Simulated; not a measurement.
# Rb: a trial structure relaxed, part 3 of 3

Aim: relax a trial structure of Rb and see where it ends.

DFT PBE, scalar-relativistic, plane waves, PAW. The steps go on from the part before.

### Step 4. Full relaxation

The end of the coarse run is made exact in the group found at a tolerance of 0.06 Å and reduced to its primitive cell.

Input file input.yaml:

```yaml
crystal:
  lattice:
    - [7.1024297989, 0.0, 0.0]
    - [0.0, 7.1024297989, 0.0]
    - [0.0, 0.0, 6.4981568598]
  atoms:
    - { symbol: Rb, position: [0.0, 0.5, 0.5] }
    - { symbol: Rb, position: [0.5, 0.0, 0.5] }
    - { symbol: Rb, position: [0.0, 0.0, 0.0] }
basis:
  ecutwfc: 420
kpoints:
  mp_grid: { grid: [8, 8, 8] }
hamiltonian:
  xc: pbe
scf:
  occupations: { method: gaussian, width: 0.1 }
output:
  forces: true
  stress: true
  eigenvalues: true
relax:
  adjacent_minimum: "off"
  f_tol: 0.01
  max_steps: 80
  cell: { stress_tol: 0.05 }
```

On the command line:

```
$ dft run input.yaml --threads 1 --pin off --max-ram 2560MiB --backend cpu --events-out ev --progress --plain --runs-dir out
```

What it wrote (excerpt; [...] marks lines left out):

```text
Warning: RAYON_NUM_THREADS=1 ignored (pool sized by the plan → 1); use --threads N
[...]
Pseudopotentials: kind: paw
Pseudopotential: Rb, paw, valence charge 9, recommended cutoff 420 eV (normal), Rb.paw
Functional definition: PBE
[...]
Crystal: 3 atoms, lattice volume = 327.796 Å³
Basis set: ecut = 420 eV, 6393 PW (Γ), exchange–correlation on 96×96×90 points (8 copies of the dense FFT grid, shifted against one another)
[...]
--- Relaxed structure (1 steps of the walk, 1 accepted, 1 SCFs on fresh bases) ---
  F+E_penalty+E_count = -9801.74853099 eV   max|allowed force component| = 5.851e-29 eV/Å   (the final SCF, on the basis selected at the relaxed cell)
  cell:  # Å, volume = 327.7963 Å³
    - [7.1024297989, 0.0, 0.0]
    - [0.0, 7.1024297989, 0.0]
    - [0.0, 0.0, 6.4981568598]
  atoms:
    - { symbol: Rb, position: [0.0, 0.49999999999999994, 0.5] }
    - { symbol: Rb, position: [0.49999999999999994, 0.0, 0.5] }
    - { symbol: Rb, position: [0.0, 0.0, 0.0] }
```

Wall time 56 s (1 thread of Intel Xeon Platinum 8175M at 2.50GHz (Skylake/Cascade Lake), shared host); peak memory 0.72 GiB.

Relaxation path:

```
step  E - E(step 1) (eV/cell)  largest force component (eV/Å)  pressure (GPa)  volume (Å³)
   1                   0.0000                          0.0000           -0.02       327.80
   2                   0.0000                          0.0000           -0.02       327.80
```

Step 1 is the start. Step 2 repeats the geometry before it on a plane-wave basis chosen anew for that cell, so its energy need not be comparable with the rows above.

|  | before | after | change |
| --- | --- | --- | --- |
| a (Å) | 7.102 | 7.102 | 0.0 % |
| b (Å) | 7.102 | 7.102 | 0.0 % |
| c (Å) | 6.498 | 6.498 | 0.0 % |
| volume (Å³/atom) | 109.27 | 109.27 | 0.0 % |
| shortest distance (Å) | 4.813 | 4.813 | 0.0 % |
| space group (0.01 Å) | P4/mmm | P4/mmm | same |

Forces and stress were held to the start's 16 operations: a distortion of lower symmetry was not tested.

### Step 5. Changing settings: ecutwfc 200 eV, accuracy low

Changes to input.yaml since step 4:

```diff
@@ -10,3 +10,3 @@
 basis:
-  ecutwfc: 420
+  ecutwfc: "200 eV"
 kpoints:
@@ -19,4 +19,4 @@
   forces: true
+  eigenvalues: true
   stress: true
-  eigenvalues: true
 relax:
@@ -26 +26,2 @@
   cell: { stress_tol: 0.05 }
+accuracy: low
```

On the command line:

```
$ dft run input.yaml --threads 1 --pin off --max-ram 2560MiB --backend cpu --events-out ev --progress --plain --runs-dir out
```

What it wrote (excerpt; [...] marks lines left out):

```text
Warning: basis.ecutwfc = 200 eV is below the records' recommended 420 eV, and the density's cutoff is lower with it unless basis.ecutrho_ratio is high enough to keep the records' density cutoff: compare with a run at a higher cutoff
Warning: RAYON_NUM_THREADS=1 ignored (pool sized by the plan → 1); use --threads N
[...]
Pseudopotentials: kind: paw
Pseudopotential: Rb, paw, valence charge 9, recommended cutoff 420 eV (normal), Rb.paw
Functional definition: PBE
[...]
Crystal: 3 atoms, lattice volume = 327.796 Å³
[...]
--- Relaxed structure (1 steps of the walk, 1 accepted, 1 SCFs on fresh bases) ---
  F+E_penalty+E_count = -9801.40920111 eV   max|allowed force component| = 4.957e-29 eV/Å   (the final SCF, on the basis selected at the relaxed cell)
  cell:  # Å, volume = 327.7963 Å³
    - [7.1024297989, 0.0, 0.0]
    - [0.0, 7.1024297989, 0.0]
    - [0.0, 0.0, 6.4981568598]
  atoms:
    - { symbol: Rb, position: [0.0, 0.49999999999999994, 0.5] }
    - { symbol: Rb, position: [0.49999999999999994, 0.0, 0.5] }
    - { symbol: Rb, position: [0.0, 0.0, 0.0] }
```

Wall time 24 s (1 thread of Intel Xeon Platinum 8175M at 2.50GHz (Skylake/Cascade Lake), shared host); peak memory 0.44 GiB.

```csv
run,ending,energy change,pressure (GPa),gap (eV),force (eV/Å),cycles,time
step 4,converged,0,0.0,0.00,0.00,-,56 s
variant,converged,+113.1 meV/atom,0.0,0.00,0.00,-,24 s
```

Changing the cutoff and accuracy level moves the energy by +113.1 meV/atom. The log warns that the cutoff is under what these potentials recommend, so the shift holds truncation error. Cost: 24 s against 56 s. These settings are too coarse to quote as the system's properties.

### Step 6. Outcome

The summary covers parts 1 to 3. Changes of volume or cell count from the first structure of part 1.

| quantity | value |
| --- | --- |
| symmetry at the end (tolerance 0.05 Å) | space group P4/mmm (No. 123) |
| conventional cell | a = 7.102 Å, b = 7.102 Å, c = 6.498 Å, α = 90.00°, β = 90.00°, γ = 90.00° |
| volume | 109.27 Å³/atom |
| energy over the standard state | +0.10 eV/atom |
| gap on the mesh | none (metal) |

The symmetry goes from space group P-4m2 (No. 115) to space group P4/mmm (No. 123), and the volume per atom grows by 9.1 % from the first guess. It lies above the element's standard state, so it is metastable at best. No finished test with a distortion of lower symmetry is shown, so the end may be a saddle point.
